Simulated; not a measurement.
# BaZn: the cost of one run

Method: DFT PBEsol, scalar-relativistic, plane waves, PAW.

1 further run of the same task is left out (set aside as unsound or not needed).

### Step 1. The structure to begin with

Symmetry: Pm-3m, No. 221, cubic system. The conventional cell has a = 3.921 Å, b = 3.921 Å, c = 3.921 Å, α = 90.00°, β = 90.00°, γ = 90.00°. Sr (site symmetry m-3m) is surrounded by 8 Hg at 3.40 Å. Hg (site symmetry m-3m) is surrounded by 8 Sr at 3.40 Å.

Coordinates:

```cif
data_structure
_symmetry_space_group_name_H-M 'P 1'
_symmetry_Int_Tables_number 1
_cell_length_a 3.9209
_cell_length_b 3.9209
_cell_length_c 3.9209
_cell_angle_alpha 90.000
_cell_angle_beta 90.000
_cell_angle_gamma 90.000
_cell_volume 60.28
loop_
_atom_site_label
_atom_site_type_symbol
_atom_site_fract_x
_atom_site_fract_y
_atom_site_fract_z
_atom_site_occupancy
Sr1 Sr 0.50000 0.50000 0.50000 1
Hg1 Hg 0.00000 0.00000 0.00000 1
```

It goes back to an entry of the Materials Project, which need not be the stable form.

This cell was relaxed beforehand with the same method: volume 30.14 Å³/atom, gap on the mesh none (metal).

### Step 2. The substitution Hg → Zn, Sr → Ba

BaZn starts from the relaxed positions of SrHg, with all lengths scaled by 1.021, a guess from tabulated radii.

### Step 3. Quick check of gap, pressure and forces (BaZn)

Contents of input.yaml:

```yaml
crystal:
  lattice:
    - [4.0038432387, 0.0, 0.0]
    - [0.0, 4.0038432387, 0.0]
    - [0.0, 0.0, 4.0038432387]
  atoms:
    - { symbol: Ba, position: [0.5, 0.5, 0.5] }
    - { symbol: Zn, position: [0.0, 0.0, 0.0] }
basis:
  ecutwfc: 420
kpoints:
  mp_grid: { grid: [4, 4, 4] }
hamiltonian:
  xc: pbesol
scf:
  occupations: { method: gaussian, width: 0.1 }
output:
  forces: true
  stress: true
  eigenvalues: true
```

Launch:

```
$ dft run input.yaml --threads 1 --pin off --max-ram 1331MiB --backend cpu --events-out ev --progress --plain --runs-dir out
```

**Question.** How long does this run take on 1 thread of an Arm CPU, shared host, and how much memory does it need?

About 1.5 s, with a peak of 0.29 GiB.
